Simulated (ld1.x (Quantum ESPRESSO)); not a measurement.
# Pseudopotential generation for erbium: TM, LDA (PW92)

Aim: build the potential from the settings below, then test how well it stands in for the atom: other configurations, scattering, ghost states and the plane-wave cutoff that it needs.

Method: ld1.x (Quantum ESPRESSO) 7.5, LDA (PW92), scalar-relativistic.

**1. Settings**

Typed settings, in words:

| Item | Value |
| --- | --- |
| element | erbium (Er, Z = 68) |
| type | norm-conserving Troullier–Martins (Kleinman–Bylander form) |
| frozen core | [Kr] 4d10 5s2 |
| valence charge | 20 |
| reference configuration | 4f12 5p6 5d0 6s0 6p0 (charge +2) |
| partial waves | 6s (bound, empty): rc 2.80 bohr; 5p (bound): rc 1.65 bohr; 5d (bound, empty): rc 2.10 bohr; 4f (bound): rc 0.95 bohr |
| local potential | all-electron potential smoothed inside 1.30 bohr (lloc = -1) |
| core correction | a·sin(br)/r model core inside 0.80 bohr |

**2. Generation**

File Er.in:

```
 &input
   title='Er', zed=68., rel=1, dft='PW', iswitch=3,
   config='[Xe] 4f12 5d0 6s0 6p0',
   nld=4, rlderiv=3.05, eminld=-5.0, emaxld=5.0, deld=0.02
 /
 &inputp
   pseudotype=2, tm=.true., lloc=-1, rcloc=1.30,
   nlcc=.true., rcore=0.80,
   file_pseudopw='Er.UPF', file_wfcaegen='ae.wfc', file_wfcncgen='nc.wfc', file_beta='beta', file_chi='chi'
 /
4
6S  1  0   0.00   0.00  2.80  2.80  0.0
5P  2  1   6.00   0.00  1.65  1.65  0.0
5D  3  2   0.00   0.00  2.10  2.10  0.0
4F  4  3  12.00   0.00  0.95  0.95  0.0
 &test
   configts(1)='4f12 5p6 5d0 6s0 6p0'
 /
```

Started as:

```
ld1.x < Er.in > Er.out
```

The output, Er.out (without the banner and most projector matrices):

```text
     Program LD1 v.7.5
     --------------------------- All-electron run ----------------------------

     Er
     scalar relativistic calculation

     atomic number is 68.00
     dft =PW   lsd =0 sic =0 latt =0  beta=0.20 tr2=1.0E-14
     Exchange-correlation= PW
                           (   1   4   0   0   0   0   0)
     mesh =1267 r(mesh) = 100.03222 a.u. xmin = -7.00 dx = 0.01250
     1 Ry =  13.60569312 eV, c = 137.03599908

     n l     nl                  e(Ry)          e(Ha)          e(eV)
     1 0     1S 1( 2.00)     -4214.4075     -2107.2037    -57339.9345
     2 0     2S 1( 2.00)      -708.9638      -354.4819     -9645.9438
     2 1     2P 1( 6.00)      -627.4123      -313.7061     -8536.3791
     3 0     3S 1( 2.00)      -159.6241       -79.8120     -2171.7960
     3 1     3P 1( 6.00)      -134.8200       -67.4100     -1834.3199
     4 0     4S 1( 2.00)       -32.2887       -16.1444      -439.3106
     4 1     4P 1( 6.00)       -24.1281       -12.0641      -328.2801
     3 2     3D 1(10.00)      -103.7183       -51.8591     -1411.1590
     5 0     5S 1( 2.00)        -4.8949        -2.4474       -66.5981
     5 1     5P 1( 6.00)        -3.0151        -1.5076       -41.0227
     4 2     4D 1(10.00)       -13.1982        -6.5991      -179.5707
     4 3     4F 1(12.00)        -1.3049        -0.6525       -17.7545
     5 2     5D 1( 0.00)        -1.0041        -0.5020       -13.6615
     6 0     6S 1( 0.00)        -1.0940        -0.5470       -14.8850
     6 1     6P 1( 0.00)        -0.7453        -0.3727       -10.1410

     final scf error:  4.5E-15 reached in  24 iterations

     Etot =  -26154.839323 Ry,  -13077.419661 Ha, -355854.717506 eV

     Ekin =   28353.084001 Ry,   14176.542001 Ha,  385763.360012 eV
     Encl =  -64139.252182 Ry,  -32069.626091 Ha, -872658.982320 eV
     Eh   =   10169.432616 Ry,    5084.716308 Ha,  138362.179406 eV
     Exc  =    -538.103758 Ry,    -269.051879 Ha,   -7321.274604 eV

     normalization and overlap integrals

     s(1S/1S) =  1.000000  <r> =   0.0204  <r2> =    0.0006  r(max) =   0.0128
     s(2S/2S) =  1.000000  <r> =   0.0865  <r2> =    0.0088  r(max) =   0.0728
     s(2P/2P) =  1.000000  <r> =   0.0767  <r2> =    0.0072  r(max) =   0.0596
     s(3S/3S) =  1.000000  <r> =   0.2256  <r2> =    0.0581  r(max) =   0.2081
     s(3P/3P) =  1.000000  <r> =   0.2247  <r2> =    0.0585  r(max) =   0.2030
     s(4S/4S) =  1.000000  <r> =   0.5084  <r2> =    0.2920  r(max) =   0.4750
     s(4P/4P) =  1.000000  <r> =   0.5394  <r2> =    0.3313  r(max) =   0.4931
     s(3D/3D) =  1.000000  <r> =   0.2039  <r2> =    0.0488  r(max) =   0.1662
     s(5S/5S) =  1.000000  <r> =   1.2512  <r2> =    1.7645  r(max) =   1.1113
     s(5P/5P) =  1.000000  <r> =   1.4858  <r2> =    2.5127  r(max) =   1.2751
     s(4D/4D) =  1.000000  <r> =   0.5842  <r2> =    0.3965  r(max) =   0.5120
     s(4F/4F) =  1.000000  <r> =   0.8192  <r2> =    0.9150  r(max) =   0.5056
     s(5D/5D) =  1.000000  <r> =   2.4066  <r2> =    6.8039  r(max) =   1.9022
     s(6S/6S) =  1.000000  <r> =   3.2591  <r2> =   11.8939  r(max) =   2.9095
     s(6P/6P) =  1.000000  <r> =   4.0807  <r2> =   18.7198  r(max) =   3.6437

     ------------------------ End of All-electron run ------------------------

     --------------------- Generating NC pseudopotential ---------------------

      Generating local potential from pseudized AE potential:
      Matching radius rcloc =   1.3000

      Local pseudo, rcloc= 1.291 Estimated cut-off energy=    14.58 Ry

      Computing core charge for nlcc:

       r > 0.80 : true rho core
       r < 0.80 : rho core = a sin(br)/r    a=  36.76  b=   3.27

      Integrated core pseudo-charge :  13.51

      Wfc   6S  rcut= 2.802  Using Troullier-Martins method

      Wfc   5P  rcut= 1.658  Using Troullier-Martins method

      Wfc   5D  rcut= 2.076  Using Troullier-Martins method

      Wfc   4F  rcut= 0.956  Using Troullier-Martins method

     ------------------- End of pseudopotential generation -------------------

     [... the all-electron block is printed once more ...]


     Computing logarithmic derivative in   3.03971
     Computing logarithmic derivative in   3.03971
     Computing the partial wave expansion
     R is outside the sphere for l=    0 j= 0.00
     R is outside the sphere for l=    1 j= 0.00
     R is outside the sphere for l=    2 j= 0.00
     R is outside the sphere for l=    3 j= 0.00

     ---------------------- Testing the pseudopotential ----------------------

     Er
     scalar relativistic calculation

     atomic number is 68.00   valence charge is 20.00
     dft =PW   lsd =0 sic =0 latt =0  beta=0.20 tr2=1.0E-14
     mesh =1267 r(mesh) = 100.03222 xmin = -7.00 dx = 0.01250

     n l     nl             e AE (Ry)        e PS (Ry)    De AE-PS (Ry)
     4 3     4F   1(12.00)       -1.30493       -1.30485       -0.00008
     2 1     5P   1( 6.00)       -3.01511       -3.01512        0.00001
     3 2     5D   1( 0.00)       -1.00410       -1.00410       -0.00000
     1 0     6S   1( 0.00)       -1.09403       -1.09403        0.00000
     3 1     6P   1( 0.00)       -0.74535       -0.75040        0.00505  !

     eps = 1.2E-15  iter =  7

     Etot =  -26154.839323 Ry,  -13077.419661 Ha, -355854.717506 eV
     Etotps =  -346.382109 Ry,    -173.191055 Ha,   -4712.768679 eV

     Ekin =     486.004732 Ry,     243.002366 Ha,    6612.431239 eV
     Encl =    -794.108443 Ry,    -397.054221 Ha,  -10804.395777 eV
     Ehrt =     287.314834 Ry,     143.657417 Ha,    3909.117465 eV
     Ecxc =     -75.956307 Ry,     -37.978153 Ha,   -1033.438200 eV
     (Ecc =     -30.562295 Ry,     -15.281147 Ha,    -415.821205 eV)
     Epseu=    -249.636926 Ry,    -124.818463 Ha,   -3396.483406 eV

     ---------------------- End of pseudopotential test ----------------------
```

It took 4 s on 1 thread of Neoverse-V1, shared host. (Generation and the later configuration tests together.)

Partial waves on a coarse radial grid (AE all-electron, PS pseudo):

```tsv
r (bohr)	5p AE	5p PS
0.140	0.2863	0.0194
0.280	-0.1121	0.0773
0.420	-0.4742	0.1724
0.560	-0.2577	0.3019
0.700	0.1580	0.4580
0.840	0.5255	0.6250
0.980	0.7718	0.7773
1.120	0.9013	0.8863
1.260	0.9420	0.9337
1.400	0.9226	0.9210
1.540	0.8667	0.8667
1.680	0.7911	0.7911
1.820	0.7071	0.7071
1.960	0.6221	0.6221
2.100	0.5407	0.5407
2.240	0.4652	0.4652
2.380	0.3971	0.3971
2.520	0.3366	0.3366
2.660	0.2837	0.2837
2.800	0.2378	0.2378
2.940	0.1986	0.1986
3.080	0.1652	0.1652
3.220	0.1369	0.1369
3.360	0.1131	0.1131
3.500	0.0932	0.0932
3.640	0.0766	0.0766
```

(Part 1 of 2 ends here.)
